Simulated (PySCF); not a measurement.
# C4H4FO2S−: NMR shifts and electronic excitations in gas and solvents

Aim: compute the NMR shifts and electronic excitations of C4H4FO2S− (`C#C[C@@](C)(F)[S@](=O)[O-]`), and see what a dielectric continuum does where one was used.

The runs use PySCF 2.14.0, with density-fitted response routines of our own; the level of theory stands in each step. All values are computed, except where a source is named. Atoms are numbered from 0 throughout.

## (1) The molecule as given

12 atoms, charge -1, multiplicity 1; geometry from: GFN2-xTB. The atoms were then displaced at random by about 0.01 Å, so the start is not that level's minimum.

Bonds of the start (Å): C0–C1 1.21, C1–C2 1.43, C2–C3 1.48, C2–F4 1.42, C2–S5 2.03, S5–O6 1.48, S5–O7 1.48, C0–H8 1.05, C3–H9 1.07, C3–H10 1.09, C3–H11 1.12.

## (2) Optimising the geometry at PBE0-D3(BJ)/def2-SVP

The job: settings as JSON, then the geometry in Å.

```
{"job": {"xc": "PBE0", "basis": "def2-SVP", "d3": "d3bj", "grid": 1, "shake": 0.01, "kind": "geom"}, "charge": -1, "multiplicity": 1}
C      2.129840     1.400780    -0.190140
C      1.264730     0.594250     0.041730
C      0.226800    -0.334500     0.363850
C     -0.357220    -1.027110    -0.806840
F      0.732600    -1.288860     1.283930
S     -1.267890     0.660390     1.305960
O     -2.309310    -0.386500     1.282120
O     -1.495000     1.739550     0.317840
H      2.811570     2.180150    -0.387230
H      0.293850    -1.717610    -1.295850
H     -0.737670    -0.271380    -1.494740
H     -1.252610    -1.577430    -0.429660
```

Started as:

```sh
$ OMP_NUM_THREADS=1 python probes_run.py task.json out
```

One launch serves the whole session: the jobs run in the order shown.

Output:

```text
step   0  E = -802.23031844  max force = 0.036188
step   1  E = -802.23367370  max force = 0.009771
step   2  E = -802.23500411  max force = 0.004469
step   3  E = -802.23547578  max force = 0.003098
step   4  E = -802.23560166  max force = 0.001808
step   5  E = -802.23564469  max force = 0.001742
step   6  E = -802.23567312  max force = 0.000796
step   7  E = -802.23568256  max force = 0.000658
step   8  E = -802.23569000  max force = 0.000713
step   9  E = -802.23569579  max force = 0.000508
step  10  E = -802.23570000  max force = 0.000254
optimisation converged
```

It took 99 s on 1 thread of Arm Neoverse V1, shared host; peak memory 0.53 GiB.

The steps of the relaxation:

| step | energy from step 0 (eV) | largest force component (eV/Å) |
| --- | --- | --- |
| 0 | 0.0000 | 1.8609 |
| 1 | -0.0913 | 0.5024 |
| 2 | -0.1275 | 0.2298 |
| 3 | -0.1403 | 0.1593 |
| 4 | -0.1438 | 0.0930 |
| 5 | -0.1449 | 0.0896 |
| 6 | -0.1457 | 0.0409 |
| 7 | -0.1460 | 0.0338 |
| 8 | -0.1462 | 0.0367 |
| 9 | -0.1463 | 0.0261 |
| 10 | -0.1464 | 0.0131 |

Close pairs (by a distance rule), those that changed most:

```csv
bond,before (Å),after (Å),change (Å)
C3–H9,1.068,1.102,+0.035
S5–O6,1.477,1.508,+0.031
C2–F4,1.419,1.389,-0.030
C2–S5,2.028,2.001,-0.027
S5–O7,1.481,1.507,+0.026
C2–C3,1.480,1.500,+0.020
C0–H8,1.054,1.072,+0.018
C3–H11,1.117,1.103,-0.014
```

The next job starts from the end point, and lists it.

```csv
at the end point,value
point group (found at 0.08 Å tolerance),C1
"rotational constants (GHz, main isotopes)","2.517, 1.511, 1.224"
```

## (3) Shielding tensors: PBE0/pcSseg-1 in acetonitrile

The job: settings as JSON, then the geometry in Å.

```
{"job": {"kind": "nmr", "xc": "PBE0", "basis": "pcSseg-1", "solvent": "acetonitrile", "pop": true}, "charge": -1, "multiplicity": 1}
C      2.236624     1.315986     0.019718
C      1.306137     0.548505     0.179444
C      0.170888    -0.310698     0.409689
C     -0.369769    -1.008776    -0.802822
F      0.469436    -1.231058     1.406597
S     -1.370929     0.770046     1.087201
O     -2.385041    -0.339104     1.209022
O     -1.584736     1.649207    -0.117566
H      3.035795     2.015112    -0.130519
H      0.351920    -1.725601    -1.227312
H     -0.635703    -0.244268    -1.546810
H     -1.295882    -1.519045    -0.490598
```

Method: GIAO PBE0/pcSseg-1 NMR shielding, non-relativistic, IEF-PCM acetonitrile.

Output:

```text
coarse grid: 11712 points
cycle   1  E = -802.3485247637  dE =  1.249e+00  |g| = 1.242e+00  |ddm| = 3.660e+00
cycle   2  E = -801.6281825904  dE =  7.203e-01  |g| = 2.278e+00  |ddm| = 3.884e+00
cycle   3  E = -802.6183096930  dE = -9.901e-01  |g| = 2.315e-01  |ddm| = 2.990e+00
cycle   4  E = -802.6275901614  dE = -9.280e-03  |g| = 1.325e-01  |ddm| = 3.638e-01
cycle   5  E = -802.6311421448  dE = -3.552e-03  |g| = 5.514e-02  |ddm| = 1.227e-01
cycle   6  E = -802.6318378768  dE = -6.957e-04  |g| = 8.542e-03  |ddm| = 4.072e-02
cycle   7  E = -802.6318513782  dE = -1.350e-05  |g| = 2.866e-03  |ddm| = 1.058e-02
cycle   8  E = -802.6318527760  dE = -1.398e-06  |g| = 5.394e-04  |ddm| = 2.878e-03
final grid: 112088 points
cycle   9  E = -802.7097537825  dE = -2.231e-05  |g| = 1.123e-02  |ddm| = 5.189e-02
cycle  10  E = -802.7097112001  dE =  4.258e-05  |g| = 1.856e-02  |ddm| = 3.454e-02
cycle  11  E = -802.7097790902  dE = -6.789e-05  |g| = 2.226e-03  |ddm| = 2.131e-02
cycle  12  E = -802.7097801576  dE = -1.067e-06  |g| = 4.716e-04  |ddm| = 2.227e-03
cycle  13  E = -802.7097801995  dE = -4.194e-08  |g| = 2.228e-04  |ddm| = 4.763e-04
cycle  14  E = -802.7097802110  dE = -1.147e-08  |g| = 4.431e-05  |ddm| = 1.869e-04
cycle  15  E = -802.7097802113  dE = -3.406e-10  |g| = 1.617e-05  |ddm| = 4.486e-05
converged SCF energy = -802.7097802113

GIAO shielding tensors (ppm)
atom      isotropic    diamagn.    paramagn.     s11        s22        s33       span
  0 C       97.116     257.131    -160.015     31.957     42.117    217.273    185.316
  1 C       94.868     262.926    -168.059    -10.363     -0.054    295.019    305.382
  2 C       75.190     241.045    -165.856     37.465     71.554    116.549     79.084
  3 C      170.024     249.460     -79.435    152.109    168.283    189.681     37.572
  4 F      364.797     475.650    -110.854    318.784    385.973    389.633     70.849
  5 S       13.288    1049.393   -1036.105    -78.966    -41.291    160.122    239.089
  6 O      126.610     403.350    -276.740     20.720    117.238    241.873    221.153
  7 O      120.885     404.224    -283.339     28.629    116.547    217.478    188.849
  8 H       27.937      32.533      -4.596     23.367     23.734     36.709     13.341
  9 H       30.029      28.847       1.182     26.355     28.120     35.612      9.257
 10 H       29.871      29.708       0.163     25.433     28.851     35.329      9.895
 11 H       29.052      30.334      -1.282     24.373     29.183     33.602      9.229
```

Run time: 22 s. Hardware: 1 thread of Arm Neoverse V1, shared host; peak memory 0.84 GiB.

Shifts follow as δ = σ(reference) − σ, with reference shieldings (ppm) from runs at the same level and on the same kind of geometry: 1H TMS 31.24, 13C TMS 185.5, 19F CFCl3 180.5, 17O H2O 343.0, 33S CS2 495. The references are single molecules in the same continuum, so shifts against H2O, NH3, PH3, H3PO4 or CFCl3 are not on the usual liquid scales and can be off by tens of ppm. Atoms listed in one row are averaged.

```csv
atoms,environment,σ (ppm),δ (ppm)
C2,propargylic fully substituted sp3 carbon bonded to F and S,75.2,110.3
C1,alkyne carbon,94.9,90.6
C0,terminal alkyne carbon,97.1,88.4
C3,methyl carbon,170.0,15.4
H8,hydrogen on a terminal alkyne carbon,27.94,3.30
"H9, H10, H11",hydrogen on a methyl carbon,29.65,1.59
F4,fluorine on an sp3 carbon,364.8,-184.3
S5,"sulfur bonded to C, 2 O",13,482
"O6, O7",oxygen of an anionic S–O group,123.7,219.3
```

The run also stored atomic charges by several schemes (e):

```
 atoms  Mulliken    IAO  Hirshfeld  ESP fit
    C0     -0.38  -0.26      -0.13    -0.49
    C1      0.33  -0.06      -0.09     0.05
    C2     -0.17   0.13       0.05     0.08
    C3     -0.23  -0.43      -0.15    -0.28
    F4     -0.34  -0.33      -0.14    -0.20
    S5      0.77   1.25       0.21     0.21
O6, O7     -0.73  -0.99      -0.47    -0.53
```

Mayer bond orders: C0–C1 2.47, C1–C2 0.85, C2–C3 1.01, C2–F4 0.84, C2–S5 0.73, S5–O6 1.48, S5–O7 1.49.

## (4) NMR shieldings: PBE0/pcSseg-1 in benzene

The job, as its differences from that of step 3:

```diff
@@ -1,2 +1,2 @@
-{"job": {"kind": "nmr", "xc": "PBE0", "basis": "pcSseg-1", "solvent": "acetonitrile", "pop": true}, "charge": -1, "multiplicity": 1}
+{"job": {"kind": "nmr", "xc": "PBE0", "basis": "pcSseg-1", "solvent": "benzene", "pop": false}, "charge": -1, "multiplicity": 1}
 C      2.236624     1.315986     0.019718
```

Method: GIAO PBE0/pcSseg-1 NMR shielding, non-relativistic, IEF-PCM benzene.

Output:

```text
coarse grid: 11712 points
cycle   1  E = -802.2941010912  dE =  1.303e+00  |g| = 1.252e+00  |ddm| = 3.662e+00
cycle   2  E = -801.4411715597  dE =  8.529e-01  |g| = 2.410e+00  |ddm| = 4.271e+00
cycle   3  E = -802.5716134964  dE = -1.130e+00  |g| = 2.626e-01  |ddm| = 3.380e+00
cycle   4  E = -802.5832014857  dE = -1.159e-02  |g| = 1.557e-01  |ddm| = 4.590e-01
cycle   5  E = -802.5878354031  dE = -4.634e-03  |g| = 7.019e-02  |ddm| = 1.526e-01
cycle   6  E = -802.5889695320  dE = -1.134e-03  |g| = 1.137e-02  |ddm| = 5.204e-02
cycle   7  E = -802.5889928034  dE = -2.327e-05  |g| = 3.691e-03  |ddm| = 1.378e-02
cycle   8  E = -802.5889951008  dE = -2.297e-06  |g| = 6.803e-04  |ddm| = 3.745e-03
final grid: 112088 points
cycle   9  E = -802.6669355707  dE = -2.087e-05  |g| = 1.162e-02  |ddm| = 5.148e-02
cycle  10  E = -802.6668831889  dE =  5.238e-05  |g| = 1.990e-02  |ddm| = 3.757e-02
cycle  11  E = -802.6669625532  dE = -7.936e-05  |g| = 2.554e-03  |ddm| = 2.430e-02
cycle  12  E = -802.6669639626  dE = -1.409e-06  |g| = 5.552e-04  |ddm| = 2.576e-03
cycle  13  E = -802.6669640229  dE = -6.024e-08  |g| = 2.388e-04  |ddm| = 5.357e-04
cycle  14  E = -802.6669640361  dE = -1.325e-08  |g| = 5.277e-05  |ddm| = 2.161e-04
cycle  15  E = -802.6669640366  dE = -4.673e-10  |g| = 1.777e-05  |ddm| = 5.186e-05
converged SCF energy = -802.6669640366

GIAO shielding tensors (ppm)
atom      isotropic    diamagn.    paramagn.     s11        s22        s33       span
  0 C      102.017     258.616    -156.600     39.421     51.028    215.601    176.180
  1 C       90.732     262.296    -171.565    -16.193     -4.371    292.758    308.951
  2 C       76.371     241.230    -164.859     36.416     73.452    119.244     82.828
  3 C      169.135     249.715     -80.580    152.010    166.924    188.473     36.463
  4 F      368.350     475.767    -107.416    321.247    387.551    396.252     75.005
  5 S        2.539    1049.276   -1046.738    -95.302    -45.918    148.836    244.139
  6 O      107.629     402.885    -295.256      1.682     97.341    223.864    222.183
  7 O      102.573     403.739    -301.166     15.917     96.684    195.118    179.201
  8 H       28.475      33.217      -4.742     24.054     24.491     36.880     12.826
  9 H       30.581      29.412       1.169     27.082     28.797     35.865      8.783
 10 H       29.804      29.795       0.009     25.360     28.861     35.190      9.830
 11 H       28.893      30.342      -1.450     24.208     29.035     33.435      9.227
```

Run time: 19 s. Hardware: 1 thread of Arm Neoverse V1, shared host; peak memory 0.82 GiB.

In short: δ C2 108.5, C1 94.1, C0 82.9, C3 15.7, H8 2.78, H9 1.50 ppm (means over like atoms).

(Continued in part 2 of 2.)
